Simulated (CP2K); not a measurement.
# SeF (Selenium monofluoride): U-revPBE-D3(BJ)/TZV2P-MOLOPT-PBE-GTH (core potential)

Aim: the energy change on altering one bond length of SeF (Selenium monofluoride) at U-revPBE-D3(BJ)/TZV2P-MOLOPT-PBE-GTH (core potential), from 2 runs. 

The results are computed with CP2K 2026.2.

4 further runs of the same task are left out: 2 that didn't finish, 2 set aside as unsound or not needed.

## Step 1: The molecule

SeF has 2 atoms, charge 0, and is taken as a doublet. As SMILES, `F[Se]`. The coordinates come from a PBE0-D4/def2-TZVP relaxation.

Bond lengths: F1–Se2 1.737 Å.

## Step 2: A single-point energy at U-revPBE-D3(BJ)/TZV2P-MOLOPT-PBE-GTH (core potential)

Contents of molecule.xyz:

```xyz
2

F      0.000000     0.000000     0.035070
Se     0.000000     0.000000     1.772540
```

Contents of run.inp:

```
&FORCE_EVAL
   METHOD QS
   &DFT
      BASIS_SET_FILE_NAME BASIS_MOLOPT_UZH
      POTENTIAL_FILE_NAME POTENTIAL_UZH
      CHARGE 0
      MULTIPLICITY 2
      LSD T
      ! Quickstep
      &QS
         METHOD GPW
         EPS_DEFAULT 1.0E-10
      &END QS
      &MGRID
         CUTOFF 400
         REL_CUTOFF 50
         NGRIDS 4
      &END MGRID
      &POISSON
         PERIODIC NONE
         POISSON_SOLVER MULTIPOLE
      &END POISSON
      &SCF
         SCF_GUESS ATOMIC
         EPS_SCF 1.0E-06
         MAX_SCF 40
         &OT ON
            MINIMIZER DIIS
            PRECONDITIONER FULL_ALL
         &END OT
         &OUTER_SCF
            EPS_SCF 1.0E-06
            MAX_SCF 5
         &END OUTER_SCF
      &END SCF
      &XC
         &XC_FUNCTIONAL
            &PBE
               PARAMETRIZATION REVPBE
            &END PBE
         &END XC_FUNCTIONAL
         &VDW_POTENTIAL
            POTENTIAL_TYPE PAIR_POTENTIAL
            &PAIR_POTENTIAL
               TYPE DFTD3(BJ)
               PARAMETER_FILE_NAME dftd3.dat
               REFERENCE_FUNCTIONAL revPBE
               R_CUTOFF 15
            &END PAIR_POTENTIAL
         &END VDW_POTENTIAL
      &END XC
      &PRINT
         &MOMENTS
            PERIODIC F
            REFERENCE COM
            MAX_MOMENT 1
         &END MOMENTS
         &MO_CUBES
            NLUMO 3
            NHOMO -1
            WRITE_CUBE F
         &END MO_CUBES
         &HIRSHFELD OFF
         &END HIRSHFELD
      &END PRINT
   &END DFT
   ! atoms, cell and kinds
   &SUBSYS
      ! box in angstrom
      &CELL
         ABC [angstrom] 7 7 8.7
         PERIODIC NONE
      &END CELL
      &TOPOLOGY
         COORD_FILE_NAME molecule.xyz
         COORD_FILE_FORMAT XYZ
         &CENTER_COORDINATES
         &END CENTER_COORDINATES
      &END TOPOLOGY
      &KIND F
         BASIS_SET TZV2P-MOLOPT-PBE-GTH-q7
         POTENTIAL GTH-PBE-q7
      &END KIND
      &KIND Se
         BASIS_SET TZV2P-MOLOPT-PBE-GTH-q6
         POTENTIAL GTH-PBE-q6
      &END KIND
   &END SUBSYS
&END FORCE_EVAL

&GLOBAL
   PROJECT_NAME run
   RUN_TYPE ENERGY
   PRINT_LEVEL MEDIUM
&END GLOBAL
```

Command:

```sh
$ OMP_NUM_THREADS=1 cp2k.psmp -i run.inp -o run.out
```

What it wrote:

```text
CP2K| version string:                                       CP2K version 2026.2
[...]
 GLOBAL| Method name                                                        CP2K
[...]
 GLOBAL| Run type                                                         ENERGY
[...]
 DFT| Spin unrestricted (spin-polarized) Kohn-Sham calculation               UKS
 DFT| Multiplicity                                                             2
[...]
 DFT| Charge                                                                   0
[...]
 FUNCTIONAL| PBE:
[...]
 QS| Method:                                                                 GPW
[...]
 QS| Density cutoff [a.u.]:                                                200.0
[...]
 QS| Relative density cutoff [a.u.]:                                        25.0
[...]
                             - Atoms:                                          2
[...]
                             - Spherical basis functions:                     58
[...]
 Number of electrons:                                                          7
[...]
     1 OT DIIS     0.15E+00    0.9     0.09208936       -32.8755170224 -3.29E+01
[...]
     2 OT DIIS     0.15E+00    0.9     0.00000087       -33.6359848387 -2.04E-10
  *** SCF run converged in     2 steps ***
[...]
  Overlap energy of the core charge distribution:               0.00000003902506
  Self energy of the core charge distribution:                -84.24869126088552
  Core Hamiltonian energy:                                     22.53707639515441
  Hartree energy:                                              34.77836194055158
  Exchange-correlation energy:                                 -6.70152277947516
  Dispersion energy:                                           -0.00120917303681
  Total energy:                                               -33.63598483866642
[...]
                     Mulliken Population Analysis
 #  Atom  Element  Kind  Atomic population (alpha,beta) Net charge  Spin moment
       1     F        1         3.675075     3.594085    -0.269160     0.080991
       2     Se       2         3.324925     2.405915     0.269160     0.919009
 # Total charge and spin        7.000000     6.000000    -0.000000     1.000000
[...]
  Dipole moment [Debye]
    X=  0.6489233E-05 Y= -0.6240538E-05 Z=  0.1258269E+01  Total=      1.2582689
[...]
 WARNING : did not converge in ot_eigensolver
 number of iterations          299  exceeded maximum
 current gradient / target gradient   2.3173006225809064E-004  /    1.0000000000000001E-005
[...]
 WARNING : did not converge in ot_eigensolver
 number of iterations          299  exceeded maximum
 current gradient / target gradient   4.9690579398857912E-005  /    1.0000000000000001E-005
[...]
 HOMO - LUMO gap [eV] :    0.396393
 ENERGY| Total FORCE_EVAL ( QS ) energy [hartree]            -33.635984838666424
[...]
```

Run time: 42 s. Hardware: 1 thread of Arm Neoverse V1, shared host; peak memory 0.55 GiB.

## Step 3: The distorted shape, same level

Contents of mol.inp:

```
&GLOBAL
  PROJECT mol
  RUN_TYPE ENERGY
  PRINT_LEVEL MEDIUM
&END
&FORCE_EVAL
  METHOD Quickstep
  &DFT
    BASIS_SET_FILE_NAME BASIS_MOLOPT_UZH
    POTENTIAL_FILE_NAME POTENTIAL_UZH
    MULTIPLICITY 2
    UKS T
    &QS
      METHOD GPW
      EPS_DEFAULT 1.0E-10
    &END
    &MGRID
      CUTOFF 400
      REL_CUTOFF 50
      NGRIDS 4
    &END
    &POISSON
      PERIODIC NONE
      POISSON_SOLVER MULTIPOLE
    &END
    &SCF
      SCF_GUESS ATOMIC
      EPS_SCF 1.0E-06
      MAX_SCF 30
      &OT
        MINIMIZER CG
        PRECONDITIONER FULL_SINGLE_INVERSE
      &END
      &OUTER_SCF
        EPS_SCF 1.0E-06
        MAX_SCF 8
      &END
    &END
    &XC
      &XC_FUNCTIONAL
        &PBE
          PARAMETRIZATION REVPBE
        &END
      &END
      &VDW_POTENTIAL
        POTENTIAL_TYPE PAIR_POTENTIAL
        &PAIR_POTENTIAL
          TYPE DFTD3(BJ)
          PARAMETER_FILE_NAME dftd3.dat
          REFERENCE_FUNCTIONAL revPBE
          R_CUTOFF 15
        &END
      &END
    &END
    &PRINT
      &MOMENTS
        PERIODIC F
        REFERENCE COM
        MAX_MOMENT 1
      &END
      &MO_CUBES
        NLUMO 3
        NHOMO -1
        WRITE_CUBE F
      &END
      &HIRSHFELD OFF
      &END
    &END
  &END
  &SUBSYS
    &CELL
      ABC 7 7 9
      PERIODIC NONE
    &END
    &COORD
      F      3.500000     3.500000     3.500950
      Se     3.500000     3.500000     5.499050
    &END
    &KIND F
      BASIS_SET TZV2P-MOLOPT-PBE-GTH-q7
      POTENTIAL GTH-PBE-q7
    &END
    &KIND Se
      BASIS_SET TZV2P-MOLOPT-PBE-GTH-q6
      POTENTIAL GTH-PBE-q6
    &END
  &END
&END
```

Command:

```sh
$ OMP_NUM_THREADS=1 cp2k.psmp -i mol.inp -o mol.out
```

What it wrote:

```text
CP2K| version string:                                       CP2K version 2026.2
[...]
 GLOBAL| Method name                                                        CP2K
[...]
 GLOBAL| Run type                                                         ENERGY
[...]
 DFT| Spin unrestricted (spin-polarized) Kohn-Sham calculation               UKS
 DFT| Multiplicity                                                             2
[...]
 DFT| Charge                                                                   0
[...]
 FUNCTIONAL| PBE:
[...]
 QS| Method:                                                                 GPW
[...]
 QS| Density cutoff [a.u.]:                                                200.0
[...]
 QS| Relative density cutoff [a.u.]:                                        25.0
[...]
                             - Atoms:                                          2
[...]
                             - Spherical basis functions:                     58
[...]
 Number of electrons:                                                          7
[...]
     1 OT CG       0.80E-01    1.0     0.08083651       -32.8983904301 -3.29E+01
[...]
    23 OT CG       0.12E+00    1.0     0.00000070       -33.6220141993 -6.29E-11
  *** SCF run converged in    23 steps ***
[...]
  Overlap energy of the core charge distribution:               0.00000000010254
  Self energy of the core charge distribution:                -84.24869126088552
  Core Hamiltonian energy:                                     22.28437507220492
  Hartree energy:                                              34.97285182862872
  Exchange-correlation energy:                                 -6.62935143829629
  Dispersion energy:                                           -0.00119840100615
  Total energy:                                               -33.62201419925178
[...]
                     Mulliken Population Analysis
 #  Atom  Element  Kind  Atomic population (alpha,beta) Net charge  Spin moment
       1     F        1         3.699719     3.647566    -0.347285     0.052152
       2     Se       2         3.300281     2.352434     0.347285     0.947848
 # Total charge and spin        7.000000     6.000000    -0.000000     1.000000
[...]
  Dipole moment [Debye]
    X=  0.2098919E-05 Y= -0.1703021E-05 Z=  0.2295989E+01  Total=      2.2959895
[...]
 HOMO - LUMO gap [eV] :    0.417395
 ENERGY| Total FORCE_EVAL ( QS ) energy [hartree]            -33.622014199251780
[...]
```

Wall time 87 s (1 thread of Arm Neoverse V1, shared host); peak memory 0.59 GiB.

## Step 4: Results

Level: U-revPBE-D3(BJ)/TZV2P-MOLOPT-PBE-GTH (core potential).

| quantity | value |
| --- | --- |
| first shape: total energy | -33.63598 Eh |
| first shape: dipole moment | 1.26 D |
| first shape: HOMO energy (highest over α and β) | -5.59 eV |
| first shape: LUMO energy (lowest over α and β) | -5.19 eV |
| first shape: dispersion energy | -3.17 kJ/mol |
| first shape: ⟨S²⟩ | 0.753 |
| distorted shape: total energy | -33.62201 Eh |
| distorted shape: dipole moment | 2.30 D |
| distorted shape: HOMO energy (highest over α and β) | -6.15 eV |
| distorted shape: LUMO energy (lowest over α and β) | -5.73 eV |
| distorted shape: dispersion energy | -3.15 kJ/mol |
| distorted shape: ⟨S²⟩ | 0.753 |
| energy change with the F1–Se2 bond stretched from 1.737 to 1.998 Å | 0.380 eV |

What this shows: With the F1–Se2 bond stretched from 1.737 to 1.998 Å the energy rises by 0.38 eV (8.8 kcal/mol). The first shape isn't relaxed at this level, so the change isn't measured from a minimum.
